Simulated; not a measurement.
# C3H11NOSi: molecular dynamics

Aim: follow the molecule's vibrations and see whether its bonds hold. The start is relaxed first. Runs: 40 steps of 2.5 fs under a Nosé-Hoover thermostat at 500 K; 150 steps of 0.25 fs under a Nosé-Hoover thermostat at 300 K. SMILES of the start: CO[Si](C)(C)N.

Program: an electronic-structure code. Level of theory: RKS PBE0-D4/STO-3G. These are calculated values, not measurements.

### 1 The starting structure

Bond lengths (14 of 16 bonds, heavy atoms first): Si1–N2 1.820 Å, Si1–O5 1.680 Å, O5–C6 1.420 Å, Si1–C10 1.869 Å, Si1–C14 1.869 Å, N2–H3 1.060 Å, N2–H4 1.060 Å, C6–H7 1.110 Å, C6–H8 1.110 Å, C6–H9 1.110 Å, C10–H11 1.110 Å, C10–H12 1.110 Å, C10–H13 1.110 Å, C14–H15 1.110 Å. Angles (14 of 28 angles, heavy atoms first): N2–Si1–O5 109.4°, N2–Si1–C10 109.5°, N2–Si1–C14 109.5°, O5–Si1–C10 109.5°, O5–Si1–C14 109.5°, C10–Si1–C14 109.5°, Si1–O5–C6 125.0°, Si1–N2–H3 120.0°, Si1–N2–H4 120.0°, O5–C6–H7 109.5°, O5–C6–H8 109.5°, O5–C6–H9 109.5°, Si1–C10–H11 109.5°, Si1–C10–H12 109.5°.

Its coordinates follow in the input file.

### 2 Relaxing the start

File input.yaml:

```yaml
crystal:
  periodic: [false, false, false]
  atoms:
    - { symbol: Si, position_ang: [0.0, 0.0, 0.0] }
    - { symbol: "N", position_ang: [0.0, 0.0, 1.82] }
    - { symbol: H, position_ang: [-0.877, -0.2713, 2.35] }
    - { symbol: H, position_ang: [0.877, 0.2713, 2.35] }
    - { symbol: O, position_ang: [1.5842, 0.0, -0.5594] }
    - { symbol: C, position_ang: [2.3503, -1.1632, -0.836] }
    - { symbol: H, position_ang: [1.7187, -1.9052, -1.3675] }
    - { symbol: H, position_ang: [3.2179, -0.8926, -1.4733] }
    - { symbol: H, position_ang: [2.7141, -1.6023, 0.1163] }
    - { symbol: C, position_ang: [-0.8808, 1.5259, -0.6227] }
    - { symbol: H, position_ang: [-1.9334, 1.2723, -0.8671] }
    - { symbol: H, position_ang: [-0.8624, 2.3106, 0.1622] }
    - { symbol: H, position_ang: [-0.3704, 1.9025, -1.5336] }
    - { symbol: C, position_ang: [-0.8808, -1.5259, -0.6227] }
    - { symbol: H, position_ang: [-1.3804, -2.0377, 0.2261] }
    - { symbol: H, position_ang: [-1.6409, -1.2332, -1.3768] }
    - { symbol: H, position_ang: [-0.1449, -2.2146, -1.0879] }
basis:
  gaussian: { orbitals: STO-3G }
hamiltonian:
  xc: pbe0
  dispersion: d4
relax:
  f_tol: 0.02
  max_steps: 40
```

On the command line:

```bash
dft run input.yaml --threads 1 --pin off --max-ram 2048MiB --backend cpu --events-out ev --progress --plain --runs-dir out
```

Output (excerpt; [...] marks lines left out):

```text
Warning: RAYON_NUM_THREADS=1 ignored (pool sized by the plan → 1); use --threads N
[...]
Functional definition: PBE0
[...]
655 factors; integrals over basis functions are off by at most 1.0e-5 eV
[...]
mean field -14517.85849610 eV, -533.5214591738 hartree, gradient 6.0e-5 eV, S^2 0.000000; 0 other end points of the search recorded, 0 dependent functions left out
[...]
reference -14517.85851966 eV, -533.5214600397 hartree; 29, 29 occupied and 16, 16 virtual orbitals, 655 factors
relax step   1: F+E_penalty+E_count = -14518.17366367 eV  Δ(F+E_penalty+E_count) = +0.000e0 eV  max|allowed force component| = 2.616e0 eV/Å  Δτ_max = 0.0000 Å  (20 SCF iters, accepted)
[...]
relax step   4: F+E_penalty+E_count = -14518.82731406 eV  Δ(F+E_penalty+E_count) = -5.345e-2 eV  max|allowed force component| = 1.300e0 eV/Å  Δτ_max = 0.1915 Å  (24 SCF iters, accepted)
[...]
relax step   7: F+E_penalty+E_count = -14518.93430738 eV  Δ(F+E_penalty+E_count) = -9.555e-3 eV  max|allowed force component| = 6.717e-1 eV/Å  Δτ_max = 0.1835 Å  (25 SCF iters, accepted)
[...]
relax step  10: F+E_penalty+E_count = -14518.96544384 eV  Δ(F+E_penalty+E_count) = -4.093e-3 eV  max|allowed force component| = 1.552e-1 eV/Å  Δτ_max = 0.0951 Å  (24 SCF iters, accepted)
[...]
relax step  11: F+E_penalty+E_count = -14518.96925519 eV  Δ(F+E_penalty+E_count) = -3.811e-3 eV  max|allowed force component| = 1.745e-1 eV/Å  Δτ_max = 0.0737 Å  (24 SCF iters, accepted)
[...]
relax step  12: F+E_penalty+E_count = -14518.97328151 eV  Δ(F+E_penalty+E_count) = -4.026e-3 eV  max|allowed force component| = 1.739e-1 eV/Å  Δτ_max = 0.0836 Å  (24 SCF iters, accepted)
[...]
```

### 3 More of the same log: start relaxed

The log, continued (excerpt; [...] marks lines left out):

```text
658 factors; integrals over basis functions are off by at most 3.7e-5 eV
[...]
mean field -14518.65108245 eV, -533.5505861849 hartree, gradient 2.1e-5 eV, S^2 0.000000; 0 other end points of the search recorded, 0 dependent functions left out
[...]
reference -14518.65110549 eV, -533.5505870314 hartree; 29, 29 occupied and 16, 16 virtual orbitals, 658 factors
relax step  13: F+E_penalty+E_count = -14518.97050866 eV  Δ(F+E_penalty+E_count) = +2.773e-3 eV  max|allowed force component| = 4.036e-1 eV/Å  Δτ_max = 0.1892 Å  (23 SCF iters, rejected (line search))
[...]
relax step  19: F+E_penalty+E_count = -14518.98456511 eV  Δ(F+E_penalty+E_count) = -2.232e-4 eV  max|allowed force component| = 3.732e-2 eV/Å  Δτ_max = 0.0366 Å  (25 SCF iters, accepted)
[...]
Atom 7 at     3.347321    -0.806580    -1.135088 Å, force    -0.001447    -0.000057     0.000389 eV/Å
Atom 8 at     2.462485    -1.296969     0.343129 Å, force     0.000269    -0.000124    -0.001871 eV/Å
Atom 9 at    -0.872963     1.542910    -0.472776 Å, force    -0.002782     0.003424    -0.001029 eV/Å
Atom 10 at    -1.861742     1.567497    -0.005117 Å, force     0.003976     0.000187    -0.001666 eV/Å
Atom 11 at    -0.304623     2.400469    -0.100912 Å, force    -0.001576    -0.001963    -0.001665 eV/Å
Atom 12 at    -1.010836     1.680317    -1.549259 Å, force     0.000247    -0.001105     0.004093 eV/Å
Atom 13 at    -0.997816    -1.533547    -0.687836 Å, force    -0.009348    -0.011149    -0.006758 eV/Å
Atom 14 at    -2.003960    -1.506892    -0.257856 Å, force     0.015619    -0.001021    -0.007909 eV/Å
Atom 15 at    -1.104295    -1.541893    -1.776757 Å, force     0.001159    -0.001160     0.018536 eV/Å
Atom 16 at    -0.532913    -2.477682    -0.389319 Å, force    -0.007410     0.012746    -0.004487 eV/Å
Dipole moment:    -0.336124    -0.004970     0.175722 e Å
```

Wall time 98 s (1 thread of Arm Neoverse V1, shared host); peak memory 0.15 GiB.

Relaxation path:

```csv
step,energy from step 1 (eV),largest force component (eV/Å)
1,0.0000,2.6164
2,-0.4796,1.4805
3,-0.6002,0.3663
4,-0.6537,1.2996
5,-0.7106,0.7656
6,-0.7511,0.4865
7,-0.7606,0.6717
8,-0.7815,0.2662
9,-0.7877,0.0778
10,-0.7918,0.1552
11,-0.7956,0.1745
12,-0.7996,0.1739
13x,-0.7968,0.4036
14,-0.8047,0.0601
15,-0.8070,0.1002
16,-0.8093,0.0707
17,-0.8101,0.0644
18,-0.8107,0.0351
19,-0.8109,0.0373
20,-0.8110,0.0185
```

Step 1 is the start. 1 step was tried and not accepted (13; marked x where the table lists them).

After: Bond lengths (14 of 16 bonds, heavy atoms first): Si1–N2 1.759 Å, Si1–O5 1.710 Å, O5–C6 1.448 Å, Si1–C10 1.869 Å, Si1–C14 1.870 Å, N2–H3 1.042 Å, N2–H4 1.042 Å, C6–H7 1.111 Å, C6–H8 1.106 Å, C6–H9 1.110 Å, C10–H11 1.094 Å, C10–H12 1.094 Å, C10–H13 1.094 Å, C14–H15 1.094 Å. Angles (14 of 28 angles, heavy atoms first): N2–Si1–O5 108.1°, N2–Si1–C10 114.6°, N2–Si1–C14 106.5°, O5–Si1–C10 103.5°, O5–Si1–C14 113.0°, C10–Si1–C14 111.3°, Si1–O5–C6 111.0°, Si1–N2–H3 112.3°, Si1–N2–H4 113.0°, O5–C6–H7 113.0°, O5–C6–H8 107.8°, O5–C6–H9 113.2°, Si1–C10–H11 111.4°, Si1–C10–H12 111.4°.

### 4 Run 1

40 steps of 2.5 fs under a Nosé-Hoover thermostat at 500 K, from the relaxed start.

File input.yaml:

```yaml
crystal:
  periodic: [false, false, false]
  atoms:
    - { symbol: Si, position_ang: [0.010728, -0.065387, -0.118097] }
    - { symbol: "N", position_ang: [0.379529, -0.340137, 1.580227] }
    - { symbol: H, position_ang: [-0.400164, -0.814099, 2.082853] }
    - { symbol: H, position_ang: [0.551393, 0.542151, 2.10722] }
    - { symbol: O, position_ang: [1.489007, 0.097808, -0.961568] }
    - { symbol: C, position_ang: [2.346317, -1.04685, -0.731752] }
    - { symbol: H, position_ang: [1.993732, -1.964516, -1.249492] }
    - { symbol: H, position_ang: [3.347321, -0.80658, -1.135088] }
    - { symbol: H, position_ang: [2.462485, -1.296969, 0.343129] }
    - { symbol: C, position_ang: [-0.872963, 1.54291, -0.472776] }
    - { symbol: H, position_ang: [-1.861742, 1.567497, -0.005117] }
    - { symbol: H, position_ang: [-0.304623, 2.400469, -0.100912] }
    - { symbol: H, position_ang: [-1.010836, 1.680317, -1.549259] }
    - { symbol: C, position_ang: [-0.997816, -1.533547, -0.687836] }
    - { symbol: H, position_ang: [-2.00396, -1.506892, -0.257856] }
    - { symbol: H, position_ang: [-1.104295, -1.541893, -1.776757] }
    - { symbol: H, position_ang: [-0.532913, -2.477682, -0.389319] }
basis:
  gaussian: { orbitals: STO-3G }
hamiltonian:
  xc: pbe0
  dispersion: d4
md:
  timestep: 2.5
  n_steps: 40
  ensemble: nvt_nose_hoover
  temperature: 500.0
  initial_velocities: maxwell_boltzmann
  seed: 996437
  nose_hoover: { tau: 100.0, chain_length: 5 }
```

On the command line:

```bash
dft run input.yaml --threads 1 --pin off --max-ram 2048MiB --backend cpu --events-out ev --progress --plain --runs-dir out
```

Output (excerpt; [...] marks lines left out):

```text
Warning: RAYON_NUM_THREADS=1 ignored (pool sized by the plan → 1); use --threads N
[...]
[... 1 set-up line as earlier in the session ...]
[...]
663 factors; integrals over basis functions are off by at most 9.5e-6 eV
[...]
mean field -14518.66507566 eV, -533.5511004259 hartree, gradient 3.2e-5 eV, S^2 0.000000; 0 other end points of the search recorded, 0 dependent functions left out
[...]
reference -14518.66509857 eV, -533.5511012679 hartree; 29, 29 occupied and 16, 16 virtual orbitals, 663 factors
md step     0: t =     0.00 fs  T =   500.0 K  F+E_penalty+E_count = -14518.98466860 eV  E_kin = 0.969450 eV  conserved = -14518.01521861 eV  (21 SCF iters)
[...]
md step    10: t =    25.00 fs  T = 30014.9 K  F+E_penalty+E_count = -14503.20843940 eV  E_kin = 58.195888 eV  conserved = -14444.50171516 eV  (52 SCF iters, 15 dispersion substeps)
[...]
Atom 7 at     3.194048    -0.649284    -1.437313 Å, force    -0.117977    -0.334787     0.343298 eV/Å
Atom 8 at     2.941529    -1.405978     0.175191 Å, force     0.095420     0.178044     0.559707 eV/Å
Atom 9 at    -0.898045     0.945601     0.187291 Å, force    -0.212118    -0.254825    -0.502250 eV/Å
Atom 10 at    -1.877446     0.962752     0.684491 Å, force     0.094947    -0.274977    -0.121541 eV/Å
Atom 11 at    -0.147671     1.200136     0.931782 Å, force     0.134356     0.273034     0.264445 eV/Å
Atom 12 at    -0.907614     1.761187    -0.567704 Å, force     0.114657    -0.707861     0.216156 eV/Å
Atom 13 at    -1.391010    -1.101864    -2.097447 Å, force     1.018895    -0.888579     1.564194 eV/Å
Atom 14 at    -2.194442    -1.755325    -1.731916 Å, force    -0.177788     0.047062    -0.537780 eV/Å
Atom 15 at    -1.817178    -0.163647    -2.471366 Å, force     0.165371    -0.096276     0.070659 eV/Å
Atom 16 at    -0.818527    -1.625035    -2.884293 Å, force    -0.309024     0.261012     0.258292 eV/Å
Dipole moment:    -0.934868    -1.572906    -0.993621 e Å
```

It took 3.1 min on 1 thread of Arm Neoverse V1, shared host; peak memory 0.12 GiB.

### 5 Frames and traces

One step in 2; energies are changes from step 0:

```csv
time (fs),T (K),potential energy change (meV/atom),conserved energy change (meV/atom)
0.0,500,0.0,0.00
5.0,292,37.6,13.90
10.0,323,119.0,98.76
15.0,289,132.2,107.83
20.0,425,188.9,179.77
25.0,30015,928.0,4324.32
30.0,98022,667.0,17371.95
35.0,58810,789.0,17365.80
40.0,38986,839.5,17368.12
45.0,27501,802.7,17364.60
50.0,20107,774.5,17359.11
55.0,15390,745.4,17363.88
60.0,12235,703.5,17363.65
65.0,9978,661.0,17357.54
70.0,8320,627.0,17356.79
75.0,6873,621.3,17357.08
80.0,5721,617.9,17352.93
85.0,4829,617.0,17351.24
90.0,4152,615.5,17352.53
95.0,3546,619.3,17351.42
100.0,3041,624.1,17349.65
```

time (fs), T (K) and a bar:
```
      0.0        500 
      5.0        292 
      7.5        320 
     12.5        502 
     17.5        722 
     22.5       1108 
     25.0      30015 #########
     30.0      98022 ##############################
     35.0      58810 ##################
     40.0      38986 ############
     42.5      32591 ##########
     47.5      23408 #######
     52.5      17455 #####
     57.5      13688 ####
     60.0      12235 ####
     65.0       9978 ###
     70.0       8320 ##
     75.0       6873 ##
     77.5       6260 ##
     82.5       5229 ##
     87.5       4471 #
     92.5       3858 #
     95.0       3546 #
    100.0       3041 #
```

Bonds that form or break, judged by distance (formed within 1.15 times the sum of covalent radii and held on average over 10 fs, broken when stretched by half; pairs already stretched at the start don't count as bonds):

```csv
time (fs),bond,event
27.5,N2–H4,breaks
```

On run 1: The run blows up, reaching 135114 K, so it describes no real motion.

### 6 Run 2

150 steps of 0.25 fs under a Nosé-Hoover thermostat at 300 K, from the relaxed start.

input.yaml, as its differences from that of step 4:

```diff
@@ -26,8 +26,8 @@
 md:
-  timestep: 2.5
-  n_steps: 40
+  timestep: 0.25
+  n_steps: 150
   ensemble: nvt_nose_hoover
-  temperature: 500.0
+  temperature: 300.0
   initial_velocities: maxwell_boltzmann
-  seed: 996437
-  nose_hoover: { tau: 100.0, chain_length: 5 }
+  seed: 929883
+  nose_hoover: { tau: 300.0, chain_length: 5 }
```

On the command line:

```bash
dft run input.yaml --threads 1 --pin off --max-ram 2048MiB --backend cpu --events-out ev --progress --plain --runs-dir out
```

Output (excerpt; [...] marks lines left out):

```text
Warning: RAYON_NUM_THREADS=1 ignored (pool sized by the plan → 1); use --threads N
[...]
[... 1 set-up line as earlier in the session ...]
[...]
663 factors; integrals over basis functions are off by at most 9.5e-6 eV
[...]
mean field -14518.66507566 eV, -533.5511004259 hartree, gradient 3.2e-5 eV, S^2 0.000000; 0 other end points of the search recorded, 0 dependent functions left out
[...]
reference -14518.66509857 eV, -533.5511012679 hartree; 29, 29 occupied and 16, 16 virtual orbitals, 663 factors
md step     0: t =     0.00 fs  T =   300.0 K  F+E_penalty+E_count = -14518.98466860 eV  E_kin = 0.581670 eV  conserved = -14518.40299860 eV  (21 SCF iters)
[...]
md step    18: t =     4.50 fs  T =   186.6 K  F+E_penalty+E_count = -14518.76444697 eV  E_kin = 0.361837 eV  conserved = -14518.40262761 eV  (20 SCF iters)
[...]
md step    36: t =     9.00 fs  T =   207.1 K  F+E_penalty+E_count = -14518.80429436 eV  E_kin = 0.401586 eV  conserved = -14518.40279853 eV  (20 SCF iters)
[...]
md step    54: t =    13.50 fs  T =   158.5 K  F+E_penalty+E_count = -14518.70948298 eV  E_kin = 0.307294 eV  conserved = -14518.40241998 eV  (19 SCF iters)
[...]
md step    72: t =    18.00 fs  T =   192.9 K  F+E_penalty+E_count = -14518.77607597 eV  E_kin = 0.374021 eV  conserved = -14518.40248596 eV  (19 SCF iters)
md step    73: t =    18.25 fs  T =   205.1 K  F+E_penalty+E_count = -14518.79992265 eV  E_kin = 0.397742 eV  conserved = -14518.40262799 eV  (19 SCF iters)
```

### 7 The output, continued: dynamics from the start

The log, continued (excerpt; [...] marks lines left out):

```text
md step    74: t =    18.50 fs  T =   215.0 K  F+E_penalty+E_count = -14518.81906651 eV  E_kin = 0.416796 eV  conserved = -14518.40273523 eV  (19 SCF iters)
[...]
md step    93: t =    23.25 fs  T =   137.8 K  F+E_penalty+E_count = -14518.66884266 eV  E_kin = 0.267196 eV  conserved = -14518.40241216 eV  (20 SCF iters)
[...]
md step   112: t =    28.00 fs  T =   159.5 K  F+E_penalty+E_count = -14518.71082669 eV  E_kin = 0.309289 eV  conserved = -14518.40258600 eV  (20 SCF iters)
[...]
md step   131: t =    32.75 fs  T =   129.7 K  F+E_penalty+E_count = -14518.65246263 eV  E_kin = 0.251550 eV  conserved = -14518.40236629 eV  (20 SCF iters)
[...]
md step   149: t =    37.25 fs  T =   171.0 K  F+E_penalty+E_count = -14518.73219194 eV  E_kin = 0.331570 eV  conserved = -14518.40249195 eV  (19 SCF iters)
[...]
Atom 7 at     3.239904    -1.000590    -1.352506 Å, force     0.191153    -0.005244     0.222305 eV/Å
Atom 8 at     2.649040    -1.129965     0.344260 Å, force     0.398723    -0.026825     0.660680 eV/Å
Atom 9 at    -0.891991     1.549948    -0.365633 Å, force     0.250703    -0.272646     0.467010 eV/Å
Atom 10 at    -1.579078     1.722392     0.444896 Å, force    -0.686395    -0.194375     0.590799 eV/Å
Atom 11 at    -0.257638     2.420722    -0.333589 Å, force     0.788917     0.320677    -0.290079 eV/Å
Atom 12 at    -1.466833     1.588870    -1.268926 Å, force    -0.371606    -0.046808    -0.896236 eV/Å
Atom 13 at    -0.940117    -1.545953    -0.817333 Å, force     0.600521     0.065558     1.233417 eV/Å
Atom 14 at    -1.990576    -1.499778    -0.536809 Å, force    -0.246714    -0.104277    -0.179522 eV/Å
Atom 15 at    -0.823466    -1.552773    -1.889103 Å, force    -0.221476     0.102623    -0.681270 eV/Å
Atom 16 at    -0.521951    -2.494067    -0.455025 Å, force    -0.162192     0.135075     0.066496 eV/Å
Dipole moment:    -0.289015    -0.147221     0.264661 e Å
```

Run time: 10 min. Hardware: 1 thread of Arm Neoverse V1, shared host; peak memory 0.12 GiB.

### 8 What the atoms did

One step in 8; energies are changes from step 0:

```csv
time (fs),T (K),potential energy change (meV/atom),conserved energy change (meV/atom)
0.0,300,0.0,0.00
2.0,191,12.5,0.06
4.0,180,13.8,0.03
6.0,147,17.5,0.04
8.0,148,17.4,0.05
10.0,213,9.9,0.01
12.0,133,19.2,0.06
14.0,169,15.0,0.03
16.0,139,18.4,0.05
18.0,193,12.3,0.03
20.0,200,11.5,0.03
22.0,136,18.8,0.05
24.0,133,19.1,0.03
26.0,101,22.9,0.06
28.0,160,16.1,0.02
30.0,146,17.7,0.04
32.0,128,19.8,0.04
34.0,124,20.2,0.04
36.0,128,19.8,0.05
37.5,178,14.0,0.03
```

time (fs), T (K) and a bar:
```
      0.0        300 ##############################
      1.8        206 ################
      3.2        165 ##########
      5.0        184 #############
      6.5        126 ####
      8.2        164 ##########
      9.8        219 ##################
     11.5        144 #######
     13.0        145 #######
     14.8        169 ##########
     16.2        136 #####
     18.0        193 ##############
     19.5        218 ##################
     21.2        148 #######
     22.8        137 #####
     24.5        124 ####
     26.0        101 
     27.8        152 ########
     29.2        163 #########
     31.0        129 ####
     32.5        129 ####
     34.2        122 ###
     35.8        122 ###
     37.5        178 ############
```

(Continued in part 2 of 2.)
